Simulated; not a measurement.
# Ga started on a K site and Ga started on a K site in perovskite KNbO3, 40 atoms, charge 0, part 2 of 3

unnamed code, PAW.

## Step 3: Single point with HSE06

The input, in.yaml:

```yaml
crystal:
  lattice:
    - [7.972960, 0.000000, 0.000000]
    - [0.000000, 7.972960, 0.000000]
    - [0.000000, 0.000000, 7.972960]
  atoms:
    - { symbol: Ga, position: [0.977914, 0.977140, 0.977957] }
    - { symbol: Ga, position: [0.477618, 0.476905, 0.478539] }
    - { symbol: K, position: [0.997619, 0.996978, 0.497270] }
    - { symbol: K, position: [0.997646, 0.496274, 0.997962] }
    - { symbol: K, position: [0.996882, 0.496917, 0.497904] }
    - { symbol: K, position: [0.496919, 0.997059, 0.998104] }
    - { symbol: K, position: [0.497596, 0.996249, 0.498124] }
    - { symbol: K, position: [0.497581, 0.497097, 0.997389] }
    - { symbol: Nb, position: [0.240623, 0.239691, 0.240888] }
    - { symbol: Nb, position: [0.241235, 0.240567, 0.744790] }
    - { symbol: Nb, position: [0.241267, 0.743511, 0.241637] }
    - { symbol: Nb, position: [0.244281, 0.740588, 0.741621] }
    - { symbol: Nb, position: [0.744364, 0.240685, 0.241726] }
    - { symbol: Nb, position: [0.741190, 0.243736, 0.741733] }
    - { symbol: Nb, position: [0.741196, 0.740721, 0.244719] }
    - { symbol: Nb, position: [0.740384, 0.739894, 0.740911] }
    - { symbol: O, position: [0.257765, 0.257402, 0.005345] }
    - { symbol: O, position: [0.258240, 0.257746, 0.505648] }
    - { symbol: O, position: [0.255627, 0.752334, 0.005298] }
    - { symbol: O, position: [0.253058, 0.755184, 0.505317] }
    - { symbol: O, position: [0.752786, 0.254965, 0.005183] }
    - { symbol: O, position: [0.755492, 0.252506, 0.505164] }
    - { symbol: O, position: [0.758688, 0.758113, 0.005564] }
    - { symbol: O, position: [0.757767, 0.756995, 0.505358] }
    - { symbol: O, position: [0.005034, 0.257248, 0.258064] }
    - { symbol: O, position: [0.004792, 0.255047, 0.753075] }
    - { symbol: O, position: [0.004956, 0.752202, 0.256182] }
    - { symbol: O, position: [0.005256, 0.757833, 0.758690] }
    - { symbol: O, position: [0.505171, 0.257917, 0.258772] }
    - { symbol: O, position: [0.504772, 0.252489, 0.755963] }
    - { symbol: O, position: [0.504882, 0.755218, 0.253196] }
    - { symbol: O, position: [0.504919, 0.757191, 0.758400] }
    - { symbol: O, position: [0.257831, 0.004370, 0.258283] }
    - { symbol: O, position: [0.255624, 0.004273, 0.753536] }
    - { symbol: O, position: [0.258381, 0.504656, 0.258815] }
    - { symbol: O, position: [0.252738, 0.504259, 0.756129] }
    - { symbol: O, position: [0.753067, 0.004265, 0.256135] }
    - { symbol: O, position: [0.758162, 0.004658, 0.758428] }
    - { symbol: O, position: [0.755744, 0.504305, 0.252914] }
    - { symbol: O, position: [0.757951, 0.504391, 0.758359] }
  symmetry: { detect: false }
kpoints:
  mp_grid: { grid: [1, 1, 1], shift: [0.25, 0.25, 0.25] }
hamiltonian:
  xc: hse06
scf:
  occupations: { method: fermi_dirac, width: 0.01 }
output:
  forces: true
  eigenvalues: true
  populations: true
  eigenstates: { kpoints: [[0.25, 0.25, 0.25]], e_range: [-6.0, 6.0], localisation: true }
  write_density: true
  write_potential: true
  elf: true
  volumetric_format: npy
```

Command:

```sh
$ dft run in.yaml --threads 8 --pin off --max-ram 13300MiB --runs-dir r --events-out ev --progress --plain
```

Output:

```text
Pseudopotentials: kind: paw
Functional definition: HSE06
  parameter a = 0.25
  parameter omega = 0.11/bohr
  exchange = pbe_x - a*pbe_x_sr(omega) + a*exact_x_sr(omega)
  correlation = pbe_c
Crystal: 40 atoms, lattice volume = 506.826 Å³
Basis set: ecut = 420 eV, 9843 PW (Γ), exchange–correlation on 108×108×108 points (8 copies of the dense FFT grid, shifted against one another)
Bands: 204, of which v1, the nominal top of the filled ones, is band 164 counted from 1 (163 counted from 0)
Symmetry: 1 space group operations
k-points: 1
Non-local potential: Ga, projectors of the file, l = 0: 2, l = 1: 2, l = 2: 3, l = 3: 1
Non-local potential: K, projectors of the file, l = 0: 3, l = 1: 2, l = 2: 2
Non-local potential: Nb, projectors of the file, l = 0: 3, l = 1: 2, l = 2: 2, l = 3: 1
Non-local potential: O, projectors of the file, l = 0: 2, l = 1: 2, l = 2: 1
PAW form: soft (Blöchl's): semilocal exchange-correlation on the pseudo side does not see the compensation charge
PAW frozen core: Ga, regenerated for the run's functional, and the local potential with it (the file was generated under x = pbe(κ = 0.804, μ = 0.2195149727645171), c = pbe(β = 0.06672455060314922))
PAW frozen core: K, regenerated for the run's functional, and the local potential with it (the file was generated under x = pbe(κ = 0.804, μ = 0.2195149727645171), c = pbe(β = 0.06672455060314922))
PAW frozen core: Nb, regenerated for the run's functional, and the local potential with it (the file was generated under x = pbe(κ = 0.804, μ = 0.2195149727645171), c = pbe(β = 0.06672455060314922))
PAW frozen core: O, regenerated for the run's functional, and the local potential with it (the file was generated under x = pbe(κ = 0.804, μ = 0.2195149727645171), c = pbe(β = 0.06672455060314922))
PAW one-centre angular grid: Ga, 590 points (default); XC on 64 Gauss nodes
PAW one-centre angular grid: K, 110 points (default); XC on 64 Gauss nodes
PAW one-centre angular grid: Nb, 590 points (default); XC on 64 Gauss nodes
PAW one-centre angular grid: O, 110 points (default); XC on 96 Gauss nodes
Initial density: superposition of atomic densities (neutral atoms: chi_scale 0, normalization atom), corrected by the library's trained network
Initial wavefunctions: pseudopotential atomic-orbital guess
Functional: x = pbe(κ = 0.804, μ = 0.2195149727645171), c = pbe(β = 0.06672455060314922), warm-up for x = pbe(κ = 0.804, μ = 0.2195149727645171) + 0.25 (exact − pbe) at short range (hse, ω = 0.20786987370883472 Å⁻¹), c = pbe(β = 0.06672455060314922); HSE06 as pw.x's `hse` composes it (authors' and Libxc's form: `xc: wpbeh`)
SCF iter   1: F=—  HF=-66865.753057 eV  |F-HF|=—  |Δ(HF+E_count)|=         —  Δρ=3.78e-3  dr2=1.32e-1  ethr=1.77e-3  ⟨swp⟩=6.0  Hψ=888  notcnv=0
preconditioner: auto → none  [insulator: Δε(μ)=2.203 eV  Ē_g=12.394 eV  σ=0.010 eV  W_gap=1.00  n_scr=146 (ndim 8)  ℏωp=26.2 eV  f_vac=0.012  D(μ)=0.00/eV (n_scr^D=0)]
iter 2 solved again at ethr=4.01e-6 eV; its pass at ethr=4.03e-5 eV (dr2=1.32e-2 eV) is discarded
SCF iter   2: F=—  HF=-66865.715024 eV  |F-HF|=—  |Δ(HF+E_count)|=   3.80e-2  Δρ=2.16e-3  dr2=1.32e-2  ethr=4.01e-6  ⟨swp⟩=4.0  Hψ=1020  notcnv=0
SCF iter   3: F=—  HF=-66865.714066 eV  |F-HF|=—  |Δ(HF+E_count)|=   9.58e-4  Δρ=1.10e-3  dr2=6.44e-3  ethr=4.01e-6  ⟨swp⟩=7.0  Hψ=563  notcnv=0
SCF iter   4: F=—  HF=-66865.714027 eV  |F-HF|=—  |Δ(HF+E_count)|=   3.88e-5  Δρ=7.52e-4  dr2=3.76e-3  ethr=1.96e-6  ⟨swp⟩=7.0  Hψ=532  notcnv=0
SCF iter   5: F=—  HF=-66865.713618 eV  |F-HF|=—  |Δ(HF+E_count)|=   4.09e-4  Δρ=4.19e-4  dr2=8.58e-4  ethr=1.15e-6  ⟨swp⟩=5.0  Hψ=385  notcnv=0
SCF iter   6: F=-66865.713465 eV  HF=-66865.713532 eV  |F-HF|=6.68e-5  |Δ(HF+E_count)|=   8.64e-5  Δρ=1.57e-4  dr2=1.08e-4  ethr=2.62e-7  ⟨swp⟩=4.0  Hψ=401  notcnv=0
SCF 1 stopped early in 6 iterations: F = -66865.713465 eV  dr2 = 1.08e-4
Initial density: handed on by an earlier stage of this run
Initial wavefunctions: those handed on with the density
Functional: x = pbe(κ = 0.804, μ = 0.2195149727645171) + 0.25 (exact − pbe) at short range (hse, ω = 0.20786987370883472 Å⁻¹), c = pbe(β = 0.06672455060314922); HSE06 as pw.x's `hse` composes it (authors' and Libxc's form: `xc: wpbeh`)
Exchange kernel: α = 0.2500, screened, ω = 0.2079 Å⁻¹, Wigner–Seitz truncation, v(0) = 776.4164 eV·Å³, q-mesh 1×1×1, nearest image of the exchange supercell L = 7.97 Å, pair-density grid 40×40×40, without the augmentation charges, whose exchange is taken in its separable form (sized by the pseudopotential files, 54×54×54 at the most)
Frozen-core exchange: fock
SCF iter   1: F=—  HF=-66884.020511 eV  |F-HF|=—  |Δ(HF+E_count)|=         —  Δρ=1.77e-2  dr2=2.64e0  ethr=3.31e-7  ⟨swp⟩=13.0  Hψ=1100  notcnv=0
preconditioner: auto → none  [insulator: Δε(μ)=3.246 eV  Ē_g=14.913 eV  σ=0.010 eV  W_gap=1.00  n_scr=146 (ndim 8)  ℏωp=26.2 eV  f_vac=0.012  D(μ)=0.00/eV (n_scr^D=0)]
SCF iter   2: F=—  HF=-66883.582944 eV  |F-HF|=—  |Δ(HF+E_count)|=   4.38e-1  Δρ=1.69e-2  dr2=1.45e0  ethr=3.31e-7  ⟨swp⟩=7.0  Hψ=996  notcnv=0  defer=2
SCF iter   3: F=—  HF=-66883.277960 eV  |F-HF|=—  |Δ(HF+E_count)|=   3.05e-1  Δρ=3.19e-3  dr2=5.88e-2  ethr=3.31e-7  ⟨swp⟩=5.0  Hψ=892  notcnv=0
SCF iter   4: F=—  HF=-66883.437334 eV  |F-HF|=—  |Δ(HF+E_count)|=   1.59e-1  Δρ=2.41e-3  dr2=3.46e-2  ethr=3.31e-7  ⟨swp⟩=5.0  Hψ=794  notcnv=0
SCF iter   5: F=—  HF=-66883.427986 eV  |F-HF|=—  |Δ(HF+E_count)|=   9.35e-3  Δρ=6.11e-4  dr2=1.03e-3  ethr=3.31e-7  ⟨swp⟩=5.0  Hψ=647  notcnv=0
SCF iter   6: F=—  HF=-66883.429691 eV  |F-HF|=—  |Δ(HF+E_count)|=   1.71e-3  Δρ=4.96e-4  dr2=1.78e-3  ethr=2.69e-7  ⟨swp⟩=4.0  Hψ=545  notcnv=0
SCF iter   7: F=—  HF=-66883.429607 eV  |F-HF|=—  |Δ(HF+E_count)|=   8.38e-5  Δρ=4.06e-4  dr2=1.40e-3  ethr=2.69e-7  ⟨swp⟩=4.0  Hψ=554  notcnv=0
SCF iter   8: F=—  HF=-66883.429360 eV  |F-HF|=—  |Δ(HF+E_count)|=   2.47e-4  Δρ=1.85e-4  dr2=3.08e-4  ethr=2.69e-7  ⟨swp⟩=2.0  Hψ=368  notcnv=0
SCF iter   9: F=-66883.429220 eV  HF=-66883.429307 eV  |F-HF|=8.73e-5  |Δ(HF+E_count)|=   5.30e-5  Δρ=3.77e-5  dr2=2.34e-5  ethr=9.00e-8  ⟨swp⟩=3.0  Hψ=411  notcnv=0
SCF 2 stopped early in 9 iterations: F = -66883.429220 eV  dr2 = 2.34e-5
  Residual-converged pass: ⟨swp⟩=4.0  Hψ=616  notcnv=0  max |occ|·‖R‖ = 4.6e-6 eV (tolerance 6.7e-6 eV)  dr2=2.32e-5  dr2_onsite=5.66e-7  max |Δocc| = 0.0e0
hybrid outer 1: dexx = +1.774e-1 eV, tail = 1.66e-4 eV
SCF iter   1: F=—  HF=-66883.427230 eV  |F-HF|=—  |Δ(HF+E_count)|=         —  Δρ=4.63e-5  dr2=1.12e-5  ethr=2.52e-7  ⟨swp⟩=6.0  Hψ=531  notcnv=0
preconditioner: auto → none  [insulator: Δε(μ)=2.854 eV  Ē_g=14.560 eV  σ=0.010 eV  W_gap=1.00  n_scr=146 (ndim 8)  ℏωp=26.2 eV  f_vac=0.013  D(μ)=0.00/eV (n_scr^D=0)]
SCF iter   2: F=—  HF=-66883.427229 eV  |F-HF|=—  |Δ(HF+E_count)|=   1.20e-6  Δρ=1.73e-5  dr2=9.90e-7  ethr=2.62e-9  ⟨swp⟩=4.0  Hψ=460  notcnv=0
SCF iter   3: F=—  HF=-66883.427232 eV  |F-HF|=—  |Δ(HF+E_count)|=   3.00e-6  Δρ=1.56e-5  dr2=1.28e-6  ethr=1.68e-10  ⟨swp⟩=5.0  Hψ=603  notcnv=0
SCF iter   4: F=—  HF=-66883.427232 eV  |F-HF|=—  |Δ(HF+E_count)|=   1.86e-7  Δρ=4.42e-6  dr2=1.46e-7  ethr=1.68e-10  ⟨swp⟩=4.0  Hψ=470  notcnv=0
SCF iter   5: F=—  HF=-66883.427232 eV  |F-HF|=—  |Δ(HF+E_count)|=   1.95e-8  Δρ=1.81e-6  dr2=2.01e-8  ethr=3.43e-11  ⟨swp⟩=3.0  Hψ=432  notcnv=0
SCF iter   6: F=—  HF=-66883.427232 eV  |F-HF|=—  |Δ(HF+E_count)|=   6.12e-8  Δρ=1.81e-6  dr2=1.73e-8  ethr=5.91e-12 (applied; sched 3.68e-12)  ⟨swp⟩=5.0  Hψ=526  notcnv=0  defer=2
SCF iter   7: F=-66883.427232 eV  HF=-66883.427232 eV  |F-HF|=6.11e-10  |Δ(HF+E_count)|=   3.75e-9  Δρ=4.02e-7  dr2=1.04e-9  ethr=4.91e-12 (applied; sched 3.68e-12)  ⟨swp⟩=3.0  Hψ=437  notcnv=0
SCF 3 converged in 7 iterations: F = -66883.427232 eV  dr2 = 1.04e-9
  Residual-converged pass: ⟨swp⟩=2.0  Hψ=368  notcnv=0  max |occ|·‖R‖ = 1.5e-6 eV (tolerance 2.0e-6 eV)  dr2=1.06e-9  dr2_onsite=6.09e-11  max |Δocc| = 0.0e0
[... from here the SCF cycle lines were not kept, up to the last twenty ...]
hybrid outer 2: dexx = +3.112e-6 eV, tail = 2.46e-8 eV, Δε = 2.17e-3 eV (about 2.87e-5 eV left of the loop's levels), ΔF = 6.50e-3 eV/Å (tail 4.02e-4)
NSCF: frozen V_eff on 1 k-points
hybrid SCF converged: 2 outer / 16 inner (+6 warm-up), last move |dexx| = 3.11e-6 eV, tail = 2.46e-8 eV
Stability not checked: this state was not tested for a lower state beside it, because the functional holds exact exchange (a hybrid, or Hartree-Fock), whose exchange loop this test does not read (fock_operator; see scf.lower_state_search)
Free energy (F): -66883.427232 eV
Harris-Foulkes:  -66883.427232 eV  (|F-HF|=6.11e-10)
Internal energy: -66883.427232 eV  (E = F + TS)
E sigma→0 (E₀):  -66883.427232 eV
Fermi energy:    10.260570 eV
--- Per-component energies (eV) ---
  E_band       = -2363.524460
  E_kinetic    = 9146.711651
  E_local      = -21634.190399  (includes V_loc(G=0)·N_el)
  E_nonlocal   = 2934.695769
  E_hartree    = 7803.536637
  E_xc         = -3318.667375
  E_vxc        = -4045.069510  (∫ρ·V_xc dr)
  E_exx        = -996.347717  (= α·E_x^exact, valence–valence)
  E_paw        = -36862.633216  (= ΣΔE_a)
  E_vpaw       = -2380.107819  (= ΣTr[D̂ρ^β])
  E_aug_tail   = 0.058228  (compensation charges beyond the density's cutoff)
  E_ewald      = -23951.988127
  E_core_change = -4.602683  (= ΣΔE_core)
  E_smearing   = -0.000000  (= −TS)
  E_closure    = -0.000001  (closes the sum)
  Σ components = -66883.427232   (vs F -66883.427232, Δ=0.00e0)
--- Forces (eV/Å), atoms counted from 1 ---
  atom   1  Ga     0.00684943     0.00494531     0.01562702
  atom   2  Ga     0.01140750     0.00947394     0.00423622
  atom   3  K      0.01236605     0.01397870     0.00608621
  atom   4  K      0.01185762     0.00541187     0.01546547
  atom   5  K      0.00494299     0.01498834     0.01577943
  atom   6  K      0.00594029     0.01187548     0.01079430
  atom   7  K      0.01443582     0.00723951     0.01069659
  atom   8  K      0.01427992     0.01030186     0.00433190
  atom   9  Nb    -0.21459127    -0.18054213    -0.19515000
  atom  10  Nb    -0.19383935    -0.16800766    -0.10320108
  atom  11  Nb    -0.18768625    -0.09505302    -0.17487859
  atom  12  Nb    -0.10715429    -0.17815236    -0.17226066
  atom  13  Nb    -0.09409809    -0.17607129    -0.18501780
  atom  14  Nb    -0.16790590    -0.09791583    -0.18981481
  atom  15  Nb    -0.16162585    -0.18585916    -0.10813712
  atom  16  Nb    -0.18136432    -0.20401653    -0.19325573
  atom  17  O     -0.03658224    -0.05229444     0.23325666
  atom  18  O     -0.03599660    -0.04661460     0.19299865
  atom  19  O     -0.04087694    -0.05207494     0.26862134
  atom  20  O     -0.05093751    -0.04494460     0.27038930
  atom  21  O     -0.05010344    -0.04421796     0.27557827
  atom  22  O     -0.03860652    -0.05036114     0.27551602
  atom  23  O     -0.05735705    -0.05044280     0.19839408
  atom  24  O     -0.04546869    -0.03698802     0.23207845
  atom  25  O      0.22610902    -0.04556976    -0.03680703
  atom  26  O      0.27144956    -0.04504126    -0.04109834
  atom  27  O      0.26461476    -0.04522810    -0.04173557
  atom  28  O      0.18904044    -0.04268980    -0.04662511
  atom  29  O      0.20235314    -0.05586475    -0.04639812
  atom  30  O      0.27230386    -0.05321597    -0.03845427
  atom  31  O      0.27936418    -0.04459260    -0.05092754
  atom  32  O      0.24028358    -0.04355954    -0.04553800
  atom  33  O     -0.03918954     0.23613726    -0.04670378
  atom  34  O     -0.03657540     0.27165324    -0.05586982
  atom  35  O     -0.04251548     0.19043806    -0.04492916
  atom  36  O     -0.04420701     0.27289789    -0.04609138
  atom  37  O     -0.05788823     0.28096186    -0.03885445
  atom  38  O     -0.04502932     0.19598246    -0.04157956
  atom  39  O     -0.04665332     0.27449314    -0.04279773
  atom  40  O     -0.05167025     0.23830574    -0.04404459
  max |Σ_I F_I| component: 3.25e-4 eV/Å
--- Band table (eV) ---
  k-point 0: bands = [... 152 lower levels ..., "6.2395", "6.2859", "6.2862", "6.3523", "6.9991", "6.9997", "7.0665", "7.0672", "7.0860", "7.1846", "8.4899", "8.8372", "11.6905", "11.6919", "11.7251", "11.7281", "11.7994", "11.8440", "12.9683", "12.9701", "12.9883", "12.9889", "13.0008", "13.0206", ... 28 higher levels ...]
--- Löwdin populations: 40 sites ---
  site symbol       q [e]
     0     Ga     12.6407
     1     Ga     12.6407
     2      K      8.1929
     3      K      8.1929
     4      K      8.1929
     5      K      8.1929
     6      K      8.1929
     7      K      8.1929
     8     Nb     11.3318
     9     Nb     11.3290
    10     Nb     11.3295
    11     Nb     11.3293
    12     Nb     11.3284
    13     Nb     11.3286
    14     Nb     11.3288
    15     Nb     11.3316
    16      O      6.7205
    17      O      6.7259
    18      O      6.7171
    19      O      6.7170
    20      O      6.7173
    21      O      6.7175
    22      O      6.7258
    23      O      6.7202
    24      O      6.7206
    25      O      6.7172
    26      O      6.7171
    27      O      6.7255
    28      O      6.7258
    29      O      6.7169
    30      O      6.7169
    31      O      6.7202
    32      O      6.7197
    33      O      6.7167
    34      O      6.7250
    35      O      6.7169
    36      O      6.7170
    37      O      6.7255
    38      O      6.7172
    39      O      6.7203
  spilling = 0.005014 (of n_electrons = 328.000000)
```

Wall time 3.4 min (8 threads of Arm Neoverse-N1, shared host); peak memory 2.3 GiB.

Spacing of the frontier levels at the single k point (¼, ¼, ¼): 2.85 eV (8.837 to 11.691 eV).

Frontier states and how far they spread:

| level (eV) | spin | filling | atoms sharing it | main element | its share | largest atom |
| --- | --- | --- | --- | --- | --- | --- |
| -0.35 | both | 2.00 | 6.2 | Ga | 0.55 | Ga2 (0.28) |
| 0.00 | both | 2.00 | 7.1 | Ga | 0.51 | Ga1 (0.26) |
| 2.85 | both | 0.00 | 17.5 | Nb | 0.64 | – |
| 2.85 | both | 0.00 | 17.5 | Nb | 0.64 | – |
| 2.89 | both | 0.00 | 17.3 | Nb | 0.65 | – |
| 2.89 | both | 0.00 | 17.1 | Nb | 0.65 | Nb11 (0.10) |
| 2.96 | both | 0.00 | 18.2 | Nb | 0.63 | – |
| 3.01 | both | 0.00 | 17.3 | Nb | 0.65 | – |

On these atoms HSE06 leaves forces up to 0.34 eV/Å (on Nb9), as they were relaxed at another level of theory (and may have been on other k points).

Density in a lattice plane of the grid's cell (edges 7.97 and 7.97 Å, at 0.497 of the third edge), which holds Ga and K and O.

Values in e/Å³, 12 rows by 12 columns:
```
 2.20  0.64  0.08  0.09  0.09  0.75  2.24  0.66  0.08  0.10  0.09  0.73
 0.10  0.08  0.43  1.79  0.50  0.09  0.10  0.07  0.39  1.89  0.59  0.09
 0.02  0.08  1.31  7.40  1.64  0.09  0.03  0.07  1.08  7.31  1.95  0.10
 0.08  0.07  0.34  1.21  0.39  0.08  0.07  0.06  0.28  1.11  0.41  0.08
 1.87  0.54  0.07  0.08  0.10  0.34  0.53  0.18  0.06  0.07  0.07  0.63
 4.09  1.87  0.08  0.03  0.16  3.73 19.26  0.54  0.07  0.03  0.10  2.20
 2.20  0.63  0.08  0.11  0.17  1.23  3.94  0.35  0.08  0.09  0.09  0.75
 0.10  0.07  0.40  1.94  0.64  0.17  0.16  0.11  0.38  1.60  0.49  0.09
 0.02  0.07  1.06  7.27  1.98  0.11  0.04  0.08  1.20  7.40  1.81  0.09
 0.08  0.06  0.28  1.08  0.41  0.08  0.08  0.07  0.34  1.33  0.44  0.08
 1.88  0.55  0.06  0.07  0.07  0.61  1.84  0.54  0.07  0.08  0.08  0.62
 4.09  1.91  0.08  0.02  0.10  2.16  4.09  1.91  0.08  0.02  0.10  2.16
```
Columns run along the first of these edges and rows up along the second, over one cell in 12 and 12 even steps from the bottom left corner. Atoms in the plane (fractional): Ga at (0.48, 0.48), K at (1.00, 1.00), K at (1.00, 0.50), K at (0.50, 1.00), O at (0.26, 0.26), O at (0.25, 0.76), O at (0.76, 0.25), O at (0.76, 0.76).

ELF in the same plane.

Ten even steps from ' ' (0.01) to '@' (0.87):
```
@@@@@@++          **@@@@@@@@@@++          **@@@@
@@@@**    ::==::    **@@@@@@**    ::==--    **@@
--::    ++%%@@%%**    ::==::    ++%%@@%%**..  ::
      ++%%@@%%@@@@++          ==%%@@##%%@@**..  
    ..**@@##--##@@##..      ..++@@%%--**@@##::  
      ++%%@@%%@@%%==          --%%@@%%@@@@**..  
::..    ++##%%##==....::==::    ==##%%%%++    ..
@@@@++    ..::..  ..--====++==..  ..::..    **@@
@@@@@@++        ..----::--==++==..        **@@@@
++%%@@##..      ::--..    ::==++::      ..%%@@%%
@@@@@@++        ..--..    ::====..        **@@@@
@@@@**    ::--::....--::::----..  ::--::    **@@
--::    ++%%@@%%++....::--::....==%%%%%%**    ::
      ==%%@@##%%@@++..  ..    --%%@@%%@@@@**    
    ..**@@%%--**@@##::      ..++@@##--**@@##::  
      ==%%@@@@@@@@**..        ==%%@@%%@@@@**..  
--..    ==##%%%%++    ..::..    ++%%%%%%++    ..
@@@@++    ..::..    ++@@@@@@++    ::--::    ++@@
@@@@@@++          **@@@@@@@@@@++          **@@@@
++%%@@##..      ..%%@@%%++%%@@##..      ..%%@@%%
```
Columns run along the first of these edges and rows up along the second, over one cell in 24 and 20 even steps from the bottom left corner. Atoms in the plane (fractional): Ga at (0.48, 0.48), K at (1.00, 1.00), K at (1.00, 0.50), K at (0.50, 1.00), O at (0.26, 0.26), O at (0.25, 0.76), O at (0.76, 0.25), O at (0.76, 0.76).

Both are smooth fields of the valence electrons: close to the nuclei they are not physical.

Maxima of ELF outside the ion cores: 0.84 in the shell around O, 0.6 Å from O; 0.84 beside O, off the lines to its neighbours, 0.6 Å from O; 0.83 on the O–Nb line, 0.7 Å from O.

[end of part 2 of 3]
